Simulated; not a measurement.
# CuI: one candidate of a structure search, part 2 of 3

Where does this trial cell of CuI go when cell and atoms are let free?

DFT PBE, scalar-relativistic, plane waves, PAW. The steps go on from the part before.

## (3) Coarse relaxation

Changes to input.yaml since step 2:

```diff
@@ -25 +25,6 @@
   spin_polarized: true
+relax:
+  adjacent_minimum: "off"
+  f_tol: 0.04
+  max_steps: 70
+  cell: { stress_2d_tol: 0.16 }
```

Started as:

```console
> dft run input.yaml --threads 1 --pin off --max-ram 2560MiB --backend cpu --events-out ev --progress --plain --runs-dir out
```

The program printed:

```text
Warning: crystal.periodic: the lattice vector that does not repeat stood 0.000° off the slab's normal, 14.000 Å along it as the deck builds it. The run solves the slab on a vector along the normal, 23.800 Å long, with every atom where it was (on the deck's vector they left 14.00 Å outside them, and the widest stretch free of ions among them is 0.00 Å). A fractional position that the run reports is one of the run's cell, which starts as this one, and not of the deck's: it goes into a deck with that cell's vectors. The slab on that cell runs as it stands in a deck that lists each atom with its symbol and moment, types crystal.periodic and leaves out crystal.checkpoint, crystal.saddle_side, crystal.structure_sha256, crystal.space_group, crystal.setting, crystal.reduce_to_primitive, crystal.supercell, crystal.defects and each atom's wyckoff. Where those keys changed the vectors of the plane, lay the indices of each lattice_plane and lattice_line anew on these rows. Along the normal they count this vector already. An outside_sphere can name other atoms there (type this run's as sites). In the order of the run's atom list the slab is: crystal.lattice: [[6.409293, 0.0, 0.0], [-0.228308, 6.405225, 0.0], [0.0, -0.0, 23.8]]; position: [0.49999999999999994, 0.4999999999999999, 0.2941176470588235]; position: [0.0, 0.0, 0.2941176470588235];
Warning: RAYON_NUM_THREADS=1 ignored (pool sized by the plan → 1); use --threads N
crystal.periodic: the lattice vector that does not repeat stood 0.000° off the slab's normal, 14.000 Å along it as the deck builds it. The run solves the slab on a vector along the normal, 23.800 Å long, with every atom where it was (on the deck's vector they left 14.00 Å outside them, and the widest stretch free of ions among them is 0.00 Å). A fractional position that the run reports is one of the run's cell, which starts as this one, and not of the deck's: it goes into a deck with that cell's vectors. The slab on that cell runs as it stands in a deck that lists each atom with its symbol and moment, types crystal.periodic and leaves out crystal.checkpoint, crystal.saddle_side, crystal.structure_sha256, crystal.space_group, crystal.setting, crystal.reduce_to_primitive, crystal.supercell, crystal.defects and each atom's wyckoff. Where those keys changed the vectors of the plane, lay the indices of each lattice_plane and lattice_line anew on these rows. Along the normal they count this vector already. An outside_sphere can name other atoms there (type this run's as sites). In the order of the run's atom list the slab is: crystal.lattice: [[6.409293, 0.0, 0.0], [-0.228308, 6.405225, 0.0], [0.0, -0.0, 23.8]]; position: [0.49999999999999994, 0.4999999999999999, 0.2941176470588235]; position: [0.0, 0.0, 0.2941176470588235];
Engine: dft, aarch64-unknown-linux-gnu
Pseudopotentials: kind: paw
Pseudopotential: Cu, paw, valence charge 19, recommended cutoff 420 eV (normal), Cu.paw
Pseudopotential: I, paw, valence charge 17, recommended cutoff 420 eV (normal), I.paw
Functional definition: PBE
  parameter kappa = 0.804
  parameter beta = 0.06672455060314922
  exchange = pbe_x(kappa = kappa, mu = beta*pi^2/3)
  correlation = pbe_c(beta = beta)
Crystal: 2 atoms, lattice volume = 977.061 Å³
Basis set: ecut = 420 eV, 19123 PW (Γ), exchange–correlation on 90×90×320 points (8 copies of the dense FFT grid, shifted against one another)
Bands: 23, of which v1, the nominal top of the filled ones, is band 18 counted from 1 (17 counted from 0)
Symmetry: 8 space group operations
Space group: Cmmm (ITA 65), of the structure as read, at distance tolerance 9.9e-5 Å
Magnetic group: BNS 65.481 (UNI 579), of the structure as read, at distance tolerance 9.9e-5 Å
k-points: 7 of 16
Non-local potential: Cu, projectors of the file, l = 0: 3, l = 1: 2, l = 2: 3, l = 3: 1
Non-local potential: I, projectors of the file, l = 0: 2, l = 1: 2, l = 2: 2, l = 3: 2
PAW form: soft (Blöchl's): semilocal exchange-correlation on the pseudo side does not see the compensation charge
PAW one-centre angular grid: Cu, 590 points (default); XC on 64 Gauss nodes
PAW one-centre angular grid: I, 590 points (default); XC on 64 Gauss nodes
Starting moments: Σ|m| = 1 μB on 1 of 2 sites
Initial wavefunctions: pseudopotential atomic-orbital guess
Functional: x = pbe(κ = 0.804, μ = 0.2195149727645171), c = pbe(β = 0.06672455060314922)
SCF iter   1: F=—  HF=-14135.428190 eV  |F-HF|=—  |Δ(HF+E_count)|=         —  Δρ=1.99e-2 (↑1.49e-2 ↓1.99e-2)  dr2=1.40e1  dr2_m=8.96e-2  M=1.746 μB ∫|m|=1.747 μB  β_m=1.00  ethr=3.10e-3  ⟨swp⟩=8.0  Hψ=1735  notcnv=0
preconditioner: auto → none  [metal: Δε(μ)=0.053 eV  Ē_g=4.879 eV  σ=0.100 eV  W_gap=0.29  n_scr=66 (ndim 8)  ℏωp=4.8 eV  f_vac=0.832  D(μ)=25.74/eV (n_scr^D=168)  sad-step TF]
SCF iter   2: F=—  HF=-14135.627186 eV  |F-HF|=—  |Δ(HF+E_count)|=   1.99e-1  Δρ=3.21e-2 (↑8.21e-3 ↓3.21e-2)  dr2=5.46e0  dr2_m=2.94e0  M=0.000 μB ∫|m|=0.136 μB  β_m=0.30  ethr=3.10e-3  ⟨swp⟩=3.8  Hψ=958  notcnv=0
preconditioner: auto → Resta (q_TF=auto, 1.574 Å⁻¹)  ε∞=1.5  [insulator: Δε(μ)=0.745 eV  Ē_g=7.466 eV  σ=0.100 eV  W_gap=1.00  n_scr=66 (ndim 8)  ℏωp=5.0 eV  f_vac=0.834  D(μ)=0.00/eV (n_scr^D=0)  ε∞_Penn≈1.5  vacuum switching on, ρ_ref=4.0e-3 e/Å³]
spin=Collinear: Resta preconditioning applied to the charge; magnetization (m = ρ↑ − ρ↓) channel mixes plain (no charge-response kernel on spin).
SCF iter   3: F=—  HF=-14134.289701 eV  |F-HF|=—  |Δ(HF+E_count)|=    1.34e0  Δρ=1.88e-2 (↑6.87e-3 ↓1.88e-2)  dr2=1.05e0  dr2_m=1.42e0  M=0.108 μB ∫|m|=0.503 μB  β_m=0.30  ethr=3.10e-3  ⟨swp⟩=3.1  Hψ=786  notcnv=0  defer=12
SCF iter   4: F=—  HF=-14134.239637 eV  |F-HF|=—  |Δ(HF+E_count)|=   5.01e-2  Δρ=1.26e-2 (↑6.08e-3 ↓1.26e-2)  dr2=5.01e-1  dr2_m=7.41e-1  M=0.006 μB ∫|m|=0.260 μB  β_m=0.30  ethr=2.91e-3  ⟨swp⟩=2.5  Hψ=539  notcnv=0  defer=8
SCF iter   5: F=—  HF=-14134.342561 eV  |F-HF|=—  |Δ(HF+E_count)|=   1.03e-1  Δρ=8.68e-3 (↑8.68e-3 ↓4.82e-3)  dr2=9.08e-1  dr2_m=3.54e-1  M=0.036 μB ∫|m|=0.492 μB  β_m=0.30  ethr=1.39e-3  ⟨swp⟩=2.9  Hψ=694  notcnv=0  defer=8
SCF iter   6: F=—  HF=-14134.260518 eV  |F-HF|=—  |Δ(HF+E_count)|=   8.20e-2  Δρ=5.77e-3 (↑3.75e-3 ↓5.77e-3)  dr2=1.51e-1  dr2_m=1.93e-1  M=0.003 μB ∫|m|=0.235 μB  β_m=0.30  ethr=1.39e-3  ⟨swp⟩=2.6  Hψ=505  notcnv=0  defer=8
SCF iter   7: F=—  HF=-14134.254060 eV  |F-HF|=—  |Δ(HF+E_count)|=   6.46e-3  Δρ=3.36e-3 (↑3.02e-3 ↓3.36e-3)  dr2=3.72e-3  dr2_m=9.10e-2  M=0.016 μB ∫|m|=0.296 μB  β_m=0.30  ethr=4.19e-4  ⟨swp⟩=1.2  Hψ=367  notcnv=0  defer=7
SCF iter   8: F=—  HF=-14134.259681 eV  |F-HF|=—  |Δ(HF+E_count)|=   5.62e-3  Δρ=2.38e-3 (↑2.28e-3 ↓2.38e-3)  dr2=9.00e-5  dr2_m=4.86e-2  M=0.014 μB ∫|m|=0.300 μB  β_m=0.30  ethr=1.03e-5  ⟨swp⟩=2.1  Hψ=488  notcnv=0  defer=6
SCF iter   9: F=—  HF=-14134.262774 eV  |F-HF|=—  |Δ(HF+E_count)|=   3.09e-3  Δρ=1.78e-3 (↑1.78e-3 ↓1.56e-3)  dr2=3.60e-4  dr2_m=2.49e-2  M=0.011 μB ∫|m|=0.292 μB  β_m=0.30  ethr=2.50e-7  ⟨swp⟩=2.8  Hψ=621  notcnv=0  defer=6
Mixer restart at iter 9: flushing history
spin-set hold released at iteration 9 (site moments contracting): the magnetisation degrees of freedom join the quasi-Newton model from the next iteration; the mixer history was flushed
SCF iter  10: F=—  HF=-14134.264466 eV  |F-HF|=—  |Δ(HF+E_count)|=   1.69e-3  Δρ=1.23e-3 (↑1.23e-3 ↓1.16e-3)  dr2=1.42e-4  dr2_m=1.28e-2  M=0.007 μB ∫|m|=0.276 μB  β_m=0.65  ethr=2.50e-7  ⟨swp⟩=2.0  Hψ=501  notcnv=0  defer=6
SCF iter  11: F=—  HF=-14134.270308 eV  |F-HF|=—  |Δ(HF+E_count)|=   5.84e-3  Δρ=5.39e-4 (↑5.39e-4 ↓4.21e-4)  dr2=3.88e-2  dr2_m=1.27e-4  M=-0.013 μB ∫|m|=0.281 μB  β_m=0.41  ethr=2.50e-7  ⟨swp⟩=3.0  Hψ=656  notcnv=0  defer=6
SCF iter  12: F=—  HF=-14134.266901 eV  |F-HF|=—  |Δ(HF+E_count)|=   3.41e-3  Δρ=1.60e-4 (↑1.60e-4 ↓1.02e-4)  dr2=1.06e-3  dr2_m=8.29e-5  M=-0.002 μB ∫|m|=0.226 μB  β_m=0.34  ethr=2.50e-7  ⟨swp⟩=3.0  Hψ=623  notcnv=0  defer=6
SCF iter  13: F=—  HF=-14134.266840 eV  |F-HF|=—  |Δ(HF+E_count)|=   6.14e-5  Δρ=9.29e-5 (↑9.29e-5 ↓7.03e-5)  dr2=5.63e-5  dr2_m=5.81e-5  M=-0.003 μB ∫|m|=0.227 μB  β_m=0.67  ethr=2.50e-7  ⟨swp⟩=2.6  Hψ=638  notcnv=0  defer=2
SCF iter  14: F=—  HF=-14134.267013 eV  |F-HF|=—  |Δ(HF+E_count)|=   1.74e-4  Δρ=8.23e-5 (↑8.23e-5 ↓5.73e-5)  dr2=8.97e-5  dr2_m=4.08e-5  M=-0.004 μB ∫|m|=0.207 μB  β_m=0.67  ethr=1.56e-7  ⟨swp⟩=2.0  Hψ=435  notcnv=0  defer=2
SCF iter  15: F=—  HF=-14134.267304 eV  |F-HF|=—  |Δ(HF+E_count)|=   2.91e-4  Δρ=3.84e-5 (↑3.84e-5 ↓3.46e-5)  dr2=1.46e-6  dr2_m=1.19e-5  M=-0.010 μB ∫|m|=0.157 μB  β_m=0.83  ethr=1.56e-7  ⟨swp⟩=2.1  Hψ=525  notcnv=0  defer=2
SCF iter  16: F=—  HF=-14134.267486 eV  |F-HF|=—  |Δ(HF+E_count)|=   1.82e-4  Δρ=2.20e-5 (↑1.13e-5 ↓2.20e-5)  dr2=3.42e-6  dr2_m=2.35e-6  M=-0.017 μB ∫|m|=0.084 μB  β_m=0.92  ethr=4.06e-9  ⟨swp⟩=3.9  Hψ=789  notcnv=0  defer=2
SCF iter  17: F=—  HF=-14134.267512 eV  |F-HF|=—  |Δ(HF+E_count)|=   2.59e-5  Δρ=1.17e-5 (↑1.11e-5 ↓1.17e-5)  dr2=7.94e-7  dr2_m=1.11e-6  M=-0.017 μB ∫|m|=0.052 μB  β_m=0.96  ethr=4.06e-9  ⟨swp⟩=3.0  Hψ=680  notcnv=0  defer=2
SCF iter  18: F=—  HF=-14134.267519 eV  |F-HF|=—  |Δ(HF+E_count)|=   7.28e-6  Δρ=9.60e-6 (↑9.14e-6 ↓9.60e-6)  dr2=4.00e-7  dr2_m=7.50e-7  M=-0.015 μB ∫|m|=0.031 μB  β_m=0.98  ethr=2.21e-9  ⟨swp⟩=3.1  Hψ=700  notcnv=0  defer=2
SCF iter  19: F=—  HF=-14134.267524 eV  |F-HF|=—  |Δ(HF+E_count)|=   4.49e-6  Δρ=9.58e-6 (↑9.58e-6 ↓4.62e-6)  dr2=4.45e-6  dr2_m=3.04e-7  M=-0.012 μB ∫|m|=0.029 μB  β_m=0.99  ethr=1.11e-9  ⟨swp⟩=3.0  Hψ=646  notcnv=0  defer=2  recentre
SCF iter  20: F=—  HF=-14134.267525 eV  |F-HF|=—  |Δ(HF+E_count)|=   1.24e-6  Δρ=7.20e-6 (↑5.00e-6 ↓7.20e-6)  dr2=3.83e-6  dr2_m=6.49e-8  M=-0.010 μB ∫|m|=0.030 μB  β_m=0.69  ethr=1.11e-9  ⟨swp⟩=2.5  Hψ=618  notcnv=0  defer=2
SCF iter  21: F=—  HF=-14134.267525 eV  |F-HF|=—  |Δ(HF+E_count)|=   2.90e-7  Δρ=3.55e-6 (↑1.19e-6 ↓3.55e-6)  dr2=4.59e-7  dr2_m=4.35e-8  M=-0.008 μB ∫|m|=0.027 μB  β_m=0.84  ethr=1.11e-9  ⟨swp⟩=3.0  Hψ=590  notcnv=0  defer=2
SCF iter  22: F=—  HF=-14134.267526 eV  |F-HF|=—  |Δ(HF+E_count)|=   8.68e-7  Δρ=3.12e-6 (↑8.15e-7 ↓3.12e-6)  dr2=4.48e-7  dr2_m=2.51e-8  M=-0.007 μB ∫|m|=0.022 μB  β_m=0.42  ethr=1.11e-9  ⟨swp⟩=2.5  Hψ=554  notcnv=0  defer=2
iter 23 did not close the SCF: its close was put off for a magnetic moment that had not settled (scf_convergence_deferred on its scf_iter line)
SCF iter  23: F=-14134.267527 eV  HF=-14134.267527 eV  |F-HF|=4.40e-8  |Δ(HF+E_count)|=   8.12e-7  Δρ=1.80e-6 (↑6.67e-7 ↓1.80e-6)  dr2=8.88e-8  dr2_m=1.19e-8  M=-0.005 μB ∫|m|=0.014 μB  β_m=0.90  ethr=2.78e-10  ⟨swp⟩=6.1  Hψ=1804  notcnv=0
iter 24 did not close the SCF: its close was put off for a magnetic moment that had not settled (scf_convergence_deferred on its scf_iter line)
SCF iter  24: F=-14134.267527 eV  HF=-14134.267527 eV  |F-HF|=4.82e-8  |Δ(HF+E_count)|=   5.90e-7  Δρ=7.38e-7 (↑5.05e-7 ↓7.38e-7)  dr2=6.04e-8  dr2_m=7.62e-10  M=-0.001 μB ∫|m|=0.002 μB  β_m=0.95  ethr=2.47e-10  ⟨swp⟩=5.3  Hψ=1689  notcnv=0
iter 25 did not close the SCF: its close was put off for a magnetic moment that had not settled (scf_convergence_deferred on its scf_iter line)
SCF iter  25: F=-14134.267527 eV  HF=-14134.267527 eV  |F-HF|=7.49e-10  |Δ(HF+E_count)|=   5.38e-9  Δρ=2.04e-7 (↑2.04e-7 ↓1.79e-7)  dr2=8.63e-10  dr2_m=1.04e-10  M=0.000 μB ∫|m|=0.001 μB  β_m=0.82  ethr=1.68e-10  ⟨swp⟩=2.3  Hψ=1261  notcnv=0
SCF iter  26: F=-14134.267527 eV  HF=-14134.267527 eV  |F-HF|=2.42e-9  |Δ(HF+E_count)|=   3.92e-9  Δρ=1.67e-7 (↑1.37e-7 ↓1.67e-7)  dr2=3.04e-9  dr2_m=3.38e-11  M=0.000 μB ∫|m|=0.000 μB  ethr=2.40e-12  ⟨swp⟩=1.0  Hψ=1082  notcnv=0
WARN: the starting moments were not kept: the SCF closed with an absolute magnetisation of 2.6e-4 μB, where they sum to 1 μB in size (1 site). That is at most 0.1 of that sum. Measured as dr2_m measures the in/out step, that magnetisation stands 5.1e-9 eV from none, at or under the dr2_threshold of 1.0e-7 eV: it is no larger than a step whose dr2_m would equal this threshold. The system may hold no moment; this SCF shows only that its start led to no more than that. To try another start: raise the starting moments (crystal.atoms[].spin, magnetization.per_species, magnetization.initial_magnetization, or on a non-collinear deck that types none of these the spinor_matrix: blocks that start its atoms; where the total moment is fixed, keep their sum and leave initial_magnetization as it is; typed ones take the place of any that the run laid by itself, positive ones on a crystal's lanthanoids without a Hubbard term where scf.initial_density.shell_occupations: [] is typed) or, if the notice of its spin-set hold's release reads "site moments contracting" or "site moments show no strong build", lengthen the hold (scf.mixing.spin_hold: { on: { confirm: 4 } }). Each may lead to a state that holds a moment. A second SCF, from the converged charge density, with the starting moments and any scf.initial_density.shell_occupations laid on it anew, would have followed, and was not run: the deck does not ask for one (magnetization.retry_lost_moments is false, the default). To let it run, set magnetization.retry_lost_moments: true and run the deck again, where that key's refused combinations let it; where memory then withholds it, that run's warning says so.
SCF 1 converged in 26 iterations: F = -14134.267527 eV  dr2 = 3.04e-9
relax step   1: F+E_penalty+E_count = -14134.26752736 eV  Δ(F+E_penalty+E_count) = +0.000e0 eV  max|allowed force component| = 1.010e-28 eV/Å  Δτ_max = 0.0000 Å  P = -0.975 N/m  Ω = 977.061 Å³  fix = [c, alpha, beta]  reactions: c +0.000 N/m  (26 SCF iters, dr2 threshold 1.00e-7 eV, accepted)
[... from here on, the SCF cycles and remarks between the steps are left out, and one step in 2 is shown ...]
relax step   2: F+E_penalty+E_count = -14134.34325126 eV  Δ(F+E_penalty+E_count) = -7.572e-2 eV  max|allowed force component| = 2.019e-28 eV/Å  Δτ_max = 0.0000 Å  P = -1.056 N/m  Ω = 949.149 Å³  energy of the carried Pulay correction = +5.128e-4 eV  fix = [c, alpha, beta]  reactions: c +0.000 N/m  (16 SCF iters, dr2 threshold 2.00e-7 eV, accepted)
relax step   4: F+E_penalty+E_count = -14134.91768499 eV  Δ(F+E_penalty+E_count) = -3.123e-1 eV  max|allowed force component| = 4.070e-25 eV/Å  Δτ_max = 0.0000 Å  P = -1.647 N/m  Ω = 788.777 Å³  energy of the carried Pulay correction = +3.774e-3 eV  fix = [c, alpha, beta]  reactions: c +0.000 N/m  (10 SCF iters, dr2 threshold 2.00e-7 eV, accepted)
relax step   6: F+E_penalty+E_count = -14135.69002808 eV  Δ(F+E_penalty+E_count) = -4.103e-1 eV  max|allowed force component| = 4.086e-25 eV/Å  Δτ_max = 0.0000 Å  P = -2.376 N/m  Ω = 648.052 Å³  energy of the carried Pulay correction = +7.169e-3 eV  fix = [c, alpha, beta]  reactions: c +0.000 N/m  (9 SCF iters, dr2 threshold 2.00e-7 eV, accepted)
relax step   8: F+E_penalty+E_count = -14136.62722846 eV  Δ(F+E_penalty+E_count) = -4.836e-1 eV  max|allowed force component| = 2.098e-25 eV/Å  Δτ_max = 0.0000 Å  P = -2.967 N/m  Ω = 529.236 Å³  energy of the carried Pulay correction = +1.052e-2 eV  fix = [c, alpha, beta]  reactions: c +0.000 N/m  (9 SCF iters, dr2 threshold 2.00e-7 eV, accepted)
relax step  10: F+E_penalty+E_count = -14137.49110055 eV  Δ(F+E_penalty+E_count) = -3.837e-1 eV  max|allowed force component| = 4.418e-29 eV/Å  Δτ_max = 0.0000 Å  P = -1.908 N/m  Ω = 432.600 Å³  energy of the carried Pulay correction = +1.364e-2 eV  fix = [c, alpha, beta]  reactions: c +0.000 N/m  (9 SCF iters, dr2 threshold 2.00e-7 eV, accepted)
relax step  12: F+E_penalty+E_count = -14137.61522593 eV  Δ(F+E_penalty+E_count) = -2.051e-2 eV  max|allowed force component| = 2.235e-25 eV/Å  Δτ_max = 0.0000 Å  P = -0.100 N/m  Ω = 400.204 Å³  energy of the carried Pulay correction = +1.477e-2 eV  fix = [c, alpha, beta]  reactions: c +0.000 N/m  (8 SCF iters, dr2 threshold 2.00e-7 eV, accepted)
relax step  14: F+E_penalty+E_count = -14137.61182003 eV  Δ(F+E_penalty+E_count) = -1.273e-3 eV  max|allowed force component| = 3.787e-29 eV/Å  Δτ_max = 0.0000 Å  P = -0.095 N/m  Ω = 397.802 Å³  energy of the carried Pulay correction = +8.146e-5 eV  fix = [c, alpha, beta]  reactions: c +0.000 N/m  (7 SCF iters, dr2 threshold 7.24e-8 eV, accepted)
relax step  16: F+E_penalty+E_count = -14137.70759995 eV  Δ(F+E_penalty+E_count) = -7.465e-2 eV  max|allowed force component| = 2.524e-29 eV/Å  Δτ_max = 0.0000 Å  P = +0.240 N/m  Ω = 355.191 Å³  energy of the carried Pulay correction = +1.481e-3 eV  fix = [c, alpha, beta]  reactions: c +0.000 N/m  (12 SCF iters, dr2 threshold 2.00e-7 eV, accepted)
relax step  18: F+E_penalty+E_count = -14137.69838419 eV  Δ(F+E_penalty+E_count) = +3.054e-2 eV  max|allowed force component| = 5.049e-29 eV/Å  Δτ_max = 0.0000 Å  P = -1.527 N/m  Ω = 371.417 Å³  energy of the carried Pulay correction = +4.543e-4 eV  fix = [c, alpha, beta]  (12 SCF iters, dr2 threshold 2.00e-7 eV, rejected (line search))
relax step  20: F+E_penalty+E_count = -14137.73887874 eV  Δ(F+E_penalty+E_count) = +9.948e-3 eV  max|allowed force component| = 4.418e-29 eV/Å  Δτ_max = 0.0000 Å  P = +0.310 N/m  Ω = 348.119 Å³  energy of the carried Pulay correction = +1.423e-3 eV  fix = [c, alpha, beta]  (11 SCF iters, dr2 threshold 1.06e-7 eV, rejected (line search))
relax step  22: F+E_penalty+E_count = -14137.74818573 eV  Δ(F+E_penalty+E_count) = +1.042e-3 eV  max|allowed force component| = 0.000e0 eV/Å  Δτ_max = 0.0000 Å  P = +0.007 N/m  Ω = 350.606 Å³  fix = [c, alpha, beta]  reactions: c +0.000 N/m  stress off target by 2.75e-2 N/m on what of the cell is left free  SCF on the basis re-selected at this cell (its energy is not comparable with the rows above)  (10 SCF iters)
[... 1 line left out ...]
SCF converged after 10 iterations
an eigenvalue changed by more than its tolerance at an iteration that met the thresholds in force, so the SCF went on 1 time: the last check found none over its tolerance
Magnetization: -0.0000 μB (18.0000 up, 18.0000 down)
Absolute magnetization: 0.0000 μB (∫|ρ↑−ρ↓|, with the PAW one-centre terms)
Spin contamination: 0.0000 ħ² per cell (⟨S²⟩ above its minimum at these occupations)
Per-site moments (μB) at R_I (Å): [(-1.2029216320167548e-8, 1.1173704456299347), (-9.394080111402738e-9, 1.1173704456299347)]
Free energy (F): -14137.748186 eV
Harris-Foulkes:  -14137.748186 eV  (|F-HF|=5.09e-11)
Internal energy: -14137.741133 eV  (E = F + TS)
E sigma→0 (E₀):  -14137.744659 eV
Entropy (-TS):   -0.007053 eV (-3.526 meV/atom)
Fermi energy:    -4.070610 eV
--- Per-component energies (eV) ---
  E_band       = -1323.679231
  E_kinetic    = 489.060936
  E_local      = -49407.403395  (includes V_loc(G=0)·N_el)
  E_nonlocal   = 314.340929
  E_hartree    = 24207.042009
  E_xc         = -214.501973
  E_vxc        = -239.947648  (∫ρ·V_xc dr)
  E_paw        = -6492.927483  (= ΣΔE_a)
  E_vpaw       = -893.814999  (= ΣTr[D̂ρ^β])
  E_aug_tail   = 0.000252  (compensation charges beyond the density's cutoff)
  E_ewald      = 16966.647593
  E_smearing   = -0.007053  (= −TS)
  E_closure    = 0.000000  (closes the sum)
  Σ components = -14137.748186   (vs F -14137.748186, Δ=0.00e0)
--- Forces (eV/Å), atoms counted from 1 ---
  atom   1  Cu     0.00000000     0.00000000     0.00000000
  atom   2  I      0.00000000     0.00000000     0.00000000
  max |Σ_I F_I| component: 0.00e0 eV/Å
--- 2D stress c σ (N/m, compression-positive) ---
        0.006124       0.020588       0.000000
        0.020588       0.007592       0.000000
        0.000000       0.000000       0.000000
  P = ½ c Tr σ = 0.0069 N/m
--- Band table (eV; the first three rows and the last of 14) ---
[... 2 lines left out ...]
  k-point 2 ↑: bands = ["-116.1992", "-73.6455", "-73.6420", "-73.5574", "-50.1657", "-50.1652", "-50.0625", "-50.0608", "-50.0303", "-17.7494", "-10.7109", "-8.2410", "-7.7752", "-6.4541", "-6.3962", "-6.2616", "-5.7077", "-4.0706", "-1.8181", "-0.2706", "0.7081 (0.7081°)", "0.9561", "1.2870"]
  k-point 6 ↓: bands = ["-116.1992", "-73.6455", "-73.6420", "-73.5574", "-50.1667", "-50.1631", "-50.0627", "-50.0612", "-50.0297", "-17.3713", "-9.3758", "-9.3748", "-6.6555", "-6.5586", "-6.5539", "-6.4301", "-6.3839", "-6.2293", "-5.0511", "0.5579", "1.4213", "1.4495", "3.2818"]
  ° read free of the cell's end (the report's vacuum.weakly_bound_levels)
--- Relaxed structure (20 steps of the walk, 18 accepted, 2 SCFs on fresh bases) ---
  F+E_penalty+E_count = -14137.74818573 eV   max|allowed force component| = 0.000e0 eV/Å   (the final SCF, on the basis selected at the relaxed cell)
  cell:  # Å, volume = 350.6058 Å³
    - [3.837671544550941, 0.061011648919112926, 0.0]
    - [-0.07573031107027313, 3.8374093116509003, 0.0]
    - [0.0, 0.0, 23.8]
  atoms:
    - { symbol: Cu, position: [0.5, 0.49999999999999983, 0.29411764705882354] }
    - { symbol: I, position: [-2.7414432086697637e-35, -3.1484890065979824e-35, 0.29411764705882354] }
--- Löwdin populations: 2 sites ---
  site symbol       q [e]    m [muB]
     0     Cu     18.5713    -0.0000
     1      I     17.3081    -0.0000
  spilling = 0.003348 (of n_electrons = 36.000000)
```

Run time: 7.7 min. Hardware: 1 thread of Arm Neoverse V2, shared host; peak memory 1.1 GiB.

Step by step:

| step | energy from step 1 (eV/cell) | largest force component (eV/Å) | area (Å²) |
| --- | --- | --- | --- |
| 1 | 0.0000 | 0.0000 | 41.053 |
| 2 | -0.0757 | 0.0000 | 39.880 |
| 3 | -0.3378 | 0.0000 | 36.422 |
| 4 | -0.6502 | 0.0000 | 33.142 |
| 5 | -1.0122 | 0.0000 | 30.072 |
| 6 | -1.4225 | 0.0000 | 27.229 |
| 7 | -1.8761 | 0.0000 | 24.619 |
| 8 | -2.3597 | 0.0000 | 22.237 |
| 9 | -2.8399 | 0.0000 | 20.066 |
| 10 | -3.2236 | 0.0000 | 18.176 |
| 11 | -3.3272 | 0.0000 | 16.442 |
| 12 | -3.3477 | 0.0000 | 16.815 |
| 13 | -3.3430 | 0.0000 | 16.815 |
| 14 | -3.3443 | 0.0000 | 16.714 |
| 15 | -3.3654 | 0.0000 | 15.798 |
| 16 | -3.4401 | 0.0000 | 14.924 |
| 17 | -3.4614 | 0.0000 | 14.207 |
| 18 | -3.4309 | 0.0000 | 15.606 |
| 19 | -3.4813 | 0.0000 | 14.656 |
| 20 | -3.4714 | 0.0000 | 14.627 |
| 21 | -3.4817 | 0.0000 | 14.731 |
| 22 | -3.4807 | 0.0000 | 14.731 |

Step 1 is the start. The plane-wave basis is chosen anew at steps 13, 22, where the geometry repeats and the energy can jump. Not accepted: steps 18, 20. The program itself set the box along c to 23.8 Å, to cut off the images.

|  | before | after |
| --- | --- | --- |
| a (Å) | 6.409 | 3.838 |
| b (Å) | 6.409 | 3.838 |
| γ (°) | 92.0 | 90.2 |
| area (Å²/atom) | 20.53 | 7.37 |
| thickness between outermost nuclei (Å) | 0.00 | 0.00 |
| shortest distance (Å) | 4.451 | 2.709 |
| layer group | cmmm (No. 47) | cmmm (No. 47) |

Per atom:

| atom | Löwdin electrons |
| --- | --- |
| Cu1 | 18.57 |
| I2 | 17.31 |

(Part 2 of 3 ends here.)
